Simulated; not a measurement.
# SrMn2As2 (P-3m1): equation of state, part 3 of 4

Aim: the bulk modulus of SrMn2As2 (P-3m1) from energies at several volumes around the relaxed one, with shape and atoms relaxed at each.

DFT r²SCAN, scalar-relativistic, plane waves, PAW. Earlier steps stand in the parts before.

## (4) At 0.960 of the relaxed volume

Input file input.yaml:

```yaml
crystal:
  lattice:
    - [4.2359139171, 0.0, 0.0]
    - [-2.1179569585, 3.6684090604, 0.0]
    - [0.0, 0.0, 7.1763824042]
  atoms:
    - { symbol: Sr, position: [0.0, 0.0, -1.0e-09] }
    - { symbol: Mn, position: [0.3333333333, 0.6666666667, 0.6167326981], spin: 4.45 }
    - { symbol: Mn, position: [0.6666666667, 0.3333333333, 0.3832673021], spin: -4.45 }
    - { symbol: As, position: [0.3333333333, 0.6666666667, 0.2701491173] }
    - { symbol: As, position: [0.6666666667, 0.3333333333, 0.7298508836] }
basis:
  ecutwfc: 500
  ecutrho_ratio: 4
kpoints:
  mp_grid: { grid: [10, 10, 6] }
hamiltonian:
  xc: r2scan
scf:
  occupations: { method: gaussian, width: 0.05 }
output:
  forces: true
  stress: true
  eigenvalues: true
  populations: true
magnetization:
  spin_polarized: true
relax:
  f_tol: 0.01
  max_steps: 40
  cell: { stress_tol: 0.1, fix: [volume] }
```

On the command line:

```
dft run input.yaml --threads 4 --pin off --max-ram 10240MiB --backend cpu --events-out ev --progress --plain --runs-dir out
```

The log of the run:

```text
Warning: RAYON_NUM_THREADS=4 ignored (pool sized by the plan → 4); use --threads N
Engine: dft, x86_64-unknown-linux-gnu
Pseudopotentials: kind: paw
Pseudopotential: Sr, paw, valence charge 10, recommended cutoff 500 eV (meta_gga), Sr.paw
Pseudopotential: Mn, paw, valence charge 15, recommended cutoff 500 eV (meta_gga), Mn.paw
Pseudopotential: As, paw, valence charge 15, recommended cutoff 500 eV (meta_gga), As.paw
Functional definition: r2SCAN
  parameter k0 = 0.174
  parameter k1 = 0.065
  parameter a1 = 4.9479
  exchange = r2scan_x(k0 = k0, k1 = k1, a1 = a1)
  correlation = r2scan_c
Crystal: 5 atoms, lattice volume = 111.514 Å³
Basis set: ecut = 500 eV, 2865 PW (Γ), exchange–correlation on 128×128×216 points (64 copies of the dense FFT grid, shifted against one another)
Bands: 48, of which v1, the nominal top of the filled ones, is band 35 counted from 1 (34 counted from 0)
Symmetry: 6 space group operations
Space group: P3m1 (ITA 156), of the structure as read, at distance tolerance 4.8e-5 Å
Magnetic group: BNS 164.87 (UNI 1317), of the structure as read, at distance tolerance 4.8e-5 Å
k-points: 72 of 600 (time reversal used)
Non-local potential: Sr, projectors of the file, l = 0: 3, l = 1: 2, l = 2: 2
Non-local potential: Mn, projectors of the file, l = 0: 3, l = 1: 2, l = 2: 3, l = 3: 1
Non-local potential: As, projectors of the file, l = 0: 2, l = 1: 2, l = 2: 3, l = 3: 1
PAW form: soft (Blöchl's): semilocal exchange-correlation on the pseudo side does not see the compensation charge
PAW frozen core: Sr, regenerated for the run's functional (the file was generated under x = pbe(κ = 0.804, μ = 0.2195149727645171), c = pbe(β = 0.06672455060314922))
PAW frozen core: Mn, regenerated for the run's functional (the file was generated under x = pbe(κ = 0.804, μ = 0.2195149727645171), c = pbe(β = 0.06672455060314922))
PAW frozen core: As, regenerated for the run's functional (the file was generated under x = pbe(κ = 0.804, μ = 0.2195149727645171), c = pbe(β = 0.06672455060314922))
PAW one-centre angular grid: Sr, 302 points (default); XC on 160 Gauss nodes
PAW one-centre angular grid: Mn, 590 points (default); XC on 160 Gauss nodes
PAW one-centre angular grid: As, 590 points (default); XC on 160 Gauss nodes
Initial density: superposition of atomic densities (chi_scale 0.1, normalization cell, long waves kept (reshape's long-wave potential 0.08 eV rms))
Starting moments: Σ|m| = 8.9 μB on 2 of 5 sites
Starting magnetic order: antiferromagnet; an inversion exchanges its spin sublattices: spin-degenerate at every k-point
Initial wavefunctions: pseudopotential atomic-orbital guess
Functional: x = r2scan, c = r2scan; τ floored in thin density (d = 2e-4 eV/Å³)
SCF iter   1: F=—  HF=-21096.334675 eV  |F-HF|=—  |Δ(HF+E_count)|=         —  Δρ=2.41e-2 (↑2.41e-2 ↓2.41e-2)  dr2=3.24e0  dr2_τ=2.16e-2  dr2_m=1.20e-1  M=-0.000 μB ∫|m|=9.121 μB  β_m=0.30  ethr=3.10e-3  ⟨swp⟩=7.4  Hψ=31965  notcnv=0  defer=18
Mixer restart at iter 1: flushing history
preconditioner: auto → Resta (q_TF=auto, 2.525 Å⁻¹)  ε∞=6.1  [insulator: Δε(μ)=0.064 eV  Ē_g=7.910 eV  σ=0.050 eV  W_gap=0.54  n_scr=34 (ndim 8)  ℏωp=17.9 eV  f_vac=0.000  D(μ)=0.33/eV (n_scr^D=0)  ε∞_Penn≈6.1]
spin=Collinear: Resta preconditioning applied to the charge; magnetization (m = ρ↑ − ρ↓) channel mixes plain (no charge-response kernel on spin).
SCF iter   2: F=—  HF=-21096.560905 eV  |F-HF|=—  |Δ(HF+E_count)|=   2.26e-1  Δρ=1.60e-2 (↑1.60e-2 ↓1.60e-2)  dr2=1.55e0  dr2_τ=6.37e-3  dr2_m=3.92e-2  M=0.000 μB ∫|m|=9.128 μB  β_m=0.30  ethr=3.10e-3  ⟨swp⟩=2.0  Hψ=8936  notcnv=0  defer=990  κ⁻¹=1.0e0(r=1)
SCF iter   3: F=—  HF=-21096.821605 eV  |F-HF|=—  |Δ(HF+E_count)|=   2.61e-1  Δρ=5.89e-3 (↑5.88e-3 ↓5.89e-3)  dr2=1.55e-1  dr2_τ=1.02e-3  dr2_m=8.31e-3  M=0.000 μB ∫|m|=9.115 μB  β_m=0.30  ethr=2.22e-3  ⟨swp⟩=2.8  Hψ=9892  notcnv=0  defer=990  κ⁻¹=2.0e-2(r=2)
SCF iter   4: F=—  HF=-21096.865890 eV  |F-HF|=—  |Δ(HF+E_count)|=         —  Δρ=4.77e-3 (↑4.77e-3 ↓4.77e-3)  dr2=9.29e-2  dr2_τ=4.73e-4  dr2_m=9.52e-3  M=0.000 μB ∫|m|=9.088 μB  β_m=0.30  ethr=2.21e-4  ⟨swp⟩=2.1  Hψ=8696  notcnv=0  defer=988
Mixer restart at iter 4: flushing history
SCF iter   5: F=—  HF=-21096.877196 eV  |F-HF|=—  |Δ(HF+E_count)|=   1.13e-2  Δρ=3.77e-3 (↑3.77e-3 ↓3.77e-3)  dr2=6.22e-2  dr2_τ=2.82e-4  dr2_m=5.55e-3  M=-0.000 μB ∫|m|=9.090 μB  β_m=0.30  ethr=1.33e-4  ⟨swp⟩=2.0  Hψ=7774  notcnv=0  defer=988  κ⁻¹=1.0e0(r=1)
SCF iter   6: F=—  HF=-21096.890972 eV  |F-HF|=—  |Δ(HF+E_count)|=   1.38e-2  Δρ=8.34e-4 (↑8.34e-4 ↓8.34e-4)  dr2=3.80e-3  dr2_τ=4.23e-5  dr2_m=1.04e-4  M=0.000 μB ∫|m|=9.097 μB  β_m=0.30  ethr=8.88e-5  ⟨swp⟩=2.0  Hψ=9852  notcnv=0  defer=992  κ⁻¹=9.4e-4(r=2)
SCF iter   7: F=—  HF=-21096.892900 eV  |F-HF|=—  |Δ(HF+E_count)|=   1.93e-3  Δρ=5.55e-4 (↑5.55e-4 ↓5.55e-4)  dr2=1.97e-3  dr2_τ=2.39e-5  dr2_m=1.80e-5  M=0.000 μB ∫|m|=9.099 μB  β_m=0.30  ethr=5.44e-6  ⟨swp⟩=1.1  Hψ=7118  notcnv=0  defer=992  κ⁻¹=5.2e-4(r=3)
SCF iter   8: F=—  HF=-21096.893785 eV  |F-HF|=—  |Δ(HF+E_count)|=   8.85e-4  Δρ=2.16e-4 (↑2.16e-4 ↓2.16e-4)  dr2=1.37e-4  dr2_τ=8.38e-6  dr2_m=1.79e-5  M=-0.000 μB ∫|m|=9.102 μB  β_m=0.30  ethr=2.81e-6  ⟨swp⟩=2.0  Hψ=9030  notcnv=0  defer=1000  κ⁻¹=3.6e-4(r=4)
SCF iter   9: F=—  HF=-21096.893811 eV  |F-HF|=—  |Δ(HF+E_count)|=   2.62e-5  Δρ=1.51e-4 (↑1.51e-4 ↓1.51e-4)  dr2=4.94e-5  dr2_τ=5.92e-7  dr2_m=7.41e-6  M=-0.000 μB ∫|m|=9.102 μB  β_m=0.30  ethr=1.96e-7  ⟨swp⟩=2.0  Hψ=8496  notcnv=0  defer=1000  κ⁻¹=2.0e-4(r=5)
SCF iter  10: F=—  HF=-21096.893853 eV  |F-HF|=—  |Δ(HF+E_count)|=   4.16e-5  Δρ=7.27e-5 (↑7.27e-5 ↓7.27e-5)  dr2=1.61e-5  dr2_τ=1.27e-6  dr2_m=1.21e-6  M=-0.000 μB ∫|m|=9.102 μB  β_m=0.30  ethr=7.06e-8  ⟨swp⟩=2.0  Hψ=8744  notcnv=0  defer=1000  κ⁻¹=4.1e-5(r=6)
SCF iter  11: F=—  HF=-21096.893869 eV  |F-HF|=—  |Δ(HF+E_count)|=   1.66e-5  Δρ=2.94e-5 (↑2.94e-5 ↓2.94e-5)  dr2=2.99e-6  dr2_τ=3.56e-8  dr2_m=2.19e-7  M=0.000 μB ∫|m|=9.101 μB  β_m=0.30  ethr=2.30e-8  ⟨swp⟩=2.0  Hψ=8784  notcnv=0  defer=1000  κ⁻¹=3.2e-6(r=7)
SCF iter  12: F=—  HF=-21096.893871 eV  |F-HF|=—  |Δ(HF+E_count)|=   1.16e-6  Δρ=1.49e-5 (↑1.49e-5 ↓1.49e-5)  dr2=5.45e-7  dr2_τ=3.87e-8  dr2_m=8.20e-8  M=0.000 μB ∫|m|=9.101 μB  β_m=0.30  ethr=4.28e-9  ⟨swp⟩=2.0  Hψ=8784  notcnv=0  defer=1000  κ⁻¹=1.6e-6(r=8)
SCF iter  13: F=—  HF=-21096.893871 eV  |F-HF|=—  |Δ(HF+E_count)|=   2.46e-7  Δρ=6.97e-6 (↑6.97e-6 ↓6.97e-6)  dr2=1.69e-7  dr2_τ=1.34e-9  dr2_m=1.88e-9  M=-0.000 μB ∫|m|=9.101 μB  β_m=0.30  ethr=7.79e-10  ⟨swp⟩=2.0  Hψ=11232  notcnv=0  defer=1000  κ⁻¹=1.4e-7(r=8)
SCF iter  14: F=—  HF=-21096.893871 eV  |F-HF|=—  |Δ(HF+E_count)|=   6.92e-8  Δρ=3.83e-6 (↑3.83e-6 ↓3.83e-6)  dr2=4.73e-8  dr2_τ=2.85e-10  dr2_m=8.59e-10  M=-0.000 μB ∫|m|=9.101 μB  β_m=0.30  ethr=2.41e-10  ⟨swp⟩=3.0  Hψ=11101  notcnv=0  defer=1000  κ⁻¹=9.3e-7(r=8)
SCF iter  15: F=-21096.893871 eV  HF=-21096.893871 eV  |F-HF|=1.41e-8  |Δ(HF+E_count)|=   4.31e-8  Δρ=2.04e-6 (↑2.04e-6 ↓2.04e-6)  dr2=2.03e-8  dr2_τ=1.16e-10  dr2_m=8.24e-10  M=-0.000 μB ∫|m|=9.101 μB  ethr=6.75e-11  ⟨swp⟩=10.1  Hψ=34142  notcnv=0
SCF 1 converged in 15 iterations: F = -21096.893871 eV  dr2 = 2.03e-8
relax step   1: F+E_penalty+E_count = -21096.89387100 eV  Δ(F+E_penalty+E_count) = +0.000e0 eV  max|allowed force component| = 4.525e-2 eV/Å  Δτ_max = 0.0000 Å  P = +2.486 GPa  Ω = 111.514 Å³  fix = [volume]  reactions: volume +2.486 GPa  (15 SCF iters, dr2 threshold 1.00e-7 eV, accepted)
[... 14 lines left out ...]
relax step   2: F+E_penalty+E_count = -21096.89406830 eV  Δ(F+E_penalty+E_count) = -1.973e-4 eV  max|allowed force component| = 5.663e-3 eV/Å  Δτ_max = 0.0047 Å  P = +2.453 GPa  Ω = 111.514 Å³  energy of the carried Pulay correction = +2.344e-17 eV  fix = [volume]  reactions: volume +2.453 GPa  (7 SCF iters, dr2 threshold 1.28e-7 eV, accepted)
[... 18 lines left out ...]
relax step   3: F+E_penalty+E_count = -21096.89406945 eV  Δ(F+E_penalty+E_count) = -1.150e-6 eV  max|allowed force component| = 5.746e-3 eV/Å  Δτ_max = 0.0000 Å  P = +2.453 GPa  Ω = 111.514 Å³  fix = [volume]  reactions: volume +2.453 GPa  stress off target by 3.37e-2 GPa on what of the cell is left free  SCF on the basis re-selected at this cell (its energy is not comparable with the rows above)  (12 SCF iters)
basis re-selected at this cell: Δ(F+E_penalty+E_count) = -1.150e-6 eV, ΔP = +0.000 GPa vs the last step (what re-selecting the basis moved, of the pressure what is left beyond the Pulay correction that the steps carried, after the strain that the cell walked since its last selection, with what the two solves' SCF thresholds leave and, on support functions, any second-order correction that the steps lacked; it is no measure of the basis error at this ecutwfc). This SCF's stress stands 3.37e-2 GPa from its target on what of the cell is left free (relax.cell.stress_tol is 1.00e-1 GPa) and its largest allowed force component is 5.75e-3 eV/Å (relax.f_tol is 1.00e-2 eV/Å): within both
SCF converged after 12 iterations
Stability not checked: this state was not tested for a lower state beside it, because the mixer in use, unlike msr1, does not test its closes by its own steps (another_mixer; see scf.mixing.algorithm and scf.lower_state_search)
Magnetization: 0.0000 μB (35.0000 up, 35.0000 down)
Absolute magnetization: 9.1136 μB (∫|ρ↑−ρ↓|, with the PAW one-centre terms)
Spin contamination: 4.6260 ħ² per cell (⟨S²⟩ above its minimum at these occupations)
Per-site moments (μB) at R_I (Å): [(-1.144329169423942e-9, 1.2861210102145275), (4.009764221921287, 1.02779360032257), (-4.009764220643641, 1.0277936018200255), (0.002843076097547533, 1.02779360032257), (-0.0028430843632072733, 1.0277936018200255)]
Free energy (F): -21096.894069 eV
Harris-Foulkes:  -21096.894069 eV  (|F-HF|=0.00e0)
Internal energy: -21096.894069 eV  (E = F + TS)
E sigma→0 (E₀):  -21096.894069 eV
Entropy (-TS):   -0.000000 eV (-0.000 meV/atom)
Fermi energy:    10.624798 eV
--- Per-component energies (eV) ---
  E_band       = -1212.113457
  E_kinetic    = 1055.804024
  E_local      = -9781.400037  (includes V_loc(G=0)·N_el)
  E_nonlocal   = -635.321767
  E_hartree    = 4511.944736
  E_xc         = -529.923827
  E_vxc        = -666.223158  (∫ρ·V_xc dr)
  E_paw        = -9043.489809  (= ΣΔE_a)
  E_vpaw       = -248.623931  (= ΣTr[D̂ρ^β])
  E_aug_tail   = -0.000023  (compensation charges beyond the density's cutoff)
  E_vtau       = 39.762088  (kinetic-family band-sum trace: ∫τ·v_τ [+ j·A + Jᵃ·Aᵃ] dr)
  E_ewald      = -6670.880429
  E_core_change = -3.626938  (= ΣΔE_core)
  E_smearing   = -0.000000  (= −TS)
  E_closure    = 0.000000  (closes the sum)
  Σ components = -21096.894069   (vs F -21096.894069, Δ=0.00e0)
--- Forces (eV/Å), atoms counted from 1 ---
  atom   1  Sr     0.00000000    -0.00000000    -0.00000005
  atom   2  Mn    -0.00000000     0.00000000     0.00574597
  atom   3  Mn     0.00000000     0.00000000    -0.00574586
  atom   4  As     0.00000000    -0.00000000     0.00168272
  atom   5  As     0.00000000     0.00000000    -0.00168272
  max |Σ_I F_I| component: 5.50e-8 eV/Å
--- Stress (GPa, compression-positive) ---
        2.436492       0.000000       0.000000
        0.000000       2.436492       0.000000
        0.000000       0.000000       2.487091
  P = ⅓ Tr σ = 2.4534 GPa (24.534 kbar)
--- Band table (eV; the first three rows and the last of 144) ---
  k-point 0 ↑: bands = ["-74.9724", "-69.2582", "-42.4916", "-42.4916", "-42.3769", "-36.8130", "-36.7307", "-36.7307", "-26.1972", "-25.2507", "-25.2503", "-25.2503", "-25.2473", "-25.2473", "-25.2357", "-25.2337", "-25.2337", "-25.2323", "-25.2323", "-7.7413", "-7.5740", "-7.5740", "-1.7810", "-0.6684", "5.4475", "5.9544", "5.9544", "6.3894", "6.6276", "6.6276", "8.3062", "8.3062", "9.6106", "10.4761", "10.4761", "11.8373", "11.8373", "12.1445", "12.5728", "13.4467", "13.5563", "13.5563", "14.1215", "14.1215", "14.3521", "15.1715", "15.1715", "16.7785"]
[... 3 lines left out ...]
--- Relaxed structure (2 steps of the walk, 2 accepted, 1 SCFs on fresh bases) ---
  F+E_penalty+E_count = -21096.89406945 eV   max|allowed force component| = 5.746e-3 eV/Å   (the final SCF, on the basis selected at the relaxed cell)
  cell:  # Å, volume = 111.5143 Å³
    - [4.236096492997856, -2.8868666398433813e-11, -6.7563754344906824e-21]
    - [-2.1180482464739265, 3.6685671758327465, -6.756375434570292e-21]
    - [-1.1446487047206837e-20, -1.9825897133785006e-20, 7.17576381279372]
  atoms:
    - { symbol: Sr, position: [3.345611001299506e-25, 3.3456110019291335e-25, 1.668074953344654e-9] }
    - { symbol: Mn, position: [0.33333333333333326, 0.6666666666666665, 0.6167184952276177] }
    - { symbol: Mn, position: [0.6666666666666666, 0.3333333333333332, 0.3832815037353964] }
    - { symbol: As, position: [0.33333333333333326, 0.6666666666666665, 0.2694912293546095] }
    - { symbol: As, position: [0.6666666666666666, 0.3333333333333332, 0.7305087701143013] }
--- Löwdin populations: 5 sites ---
  site symbol       q [e]    m [muB]
     0     Sr      8.4043    -0.0000
     1     Mn     14.0793     4.3522
     2     Mn     14.0793    -4.3522
     3     As     16.4210    -0.0400
     4     As     16.4210     0.0400
  spilling = 0.008501 (of n_electrons = 70.000000)
```

Run time: 76 s. Hardware: 4 threads of Intel Xeon 6975P-C (Granite Rapids), shared host; peak memory 1.2 GiB.

Step by step:

| step | energy from step 1 (meV/atom) | largest force component (eV/Å) | pressure (GPa) | volume (Å³/atom) |
| --- | --- | --- | --- | --- |
| 1 | 0.0 | 0.045 | 2.49 | 22.303 |
| 2 | 0.0 | 0.006 | 2.45 | 22.303 |
| 3 | 0.0 | 0.006 | 2.45 | 22.303 |

Step 1 is the start. Step 3 repeats the geometry before it on a plane-wave basis chosen anew for the final cell, which leaves the energy as it was.

This gives: volume 22.303 Å³/atom, pressure 2.45 GPa, mesh gap 0.30 eV, moments in the atoms' spheres Mn 4.01, -4.01 μB.

[end of part 3 of 4]
